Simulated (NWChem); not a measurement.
```csv
,SMILES,formula,geometry optimised at
A,F[C](F)(F)[GaH2],CH2F3Ga,PBE0/def2-SVP
B,[AlH2][Br],AlH2Br,PBE0/def2-SVP
C,O=S1(=O)CCCC1,C4H8O2S,B3LYP/6-31G* (spherical d)
D,FC(F)C(F)F,C2H2F4,PBE0/def2-SVP
```

Task: Rank by dipole moment, lowest first, as NWChem gives it at PBE0/6-31G*. Flexible species stand in one conformer each, which need not be the lowest.

Result: D (0.00 D), B (1.50 D), A (1.84 D), C (5.30 D)
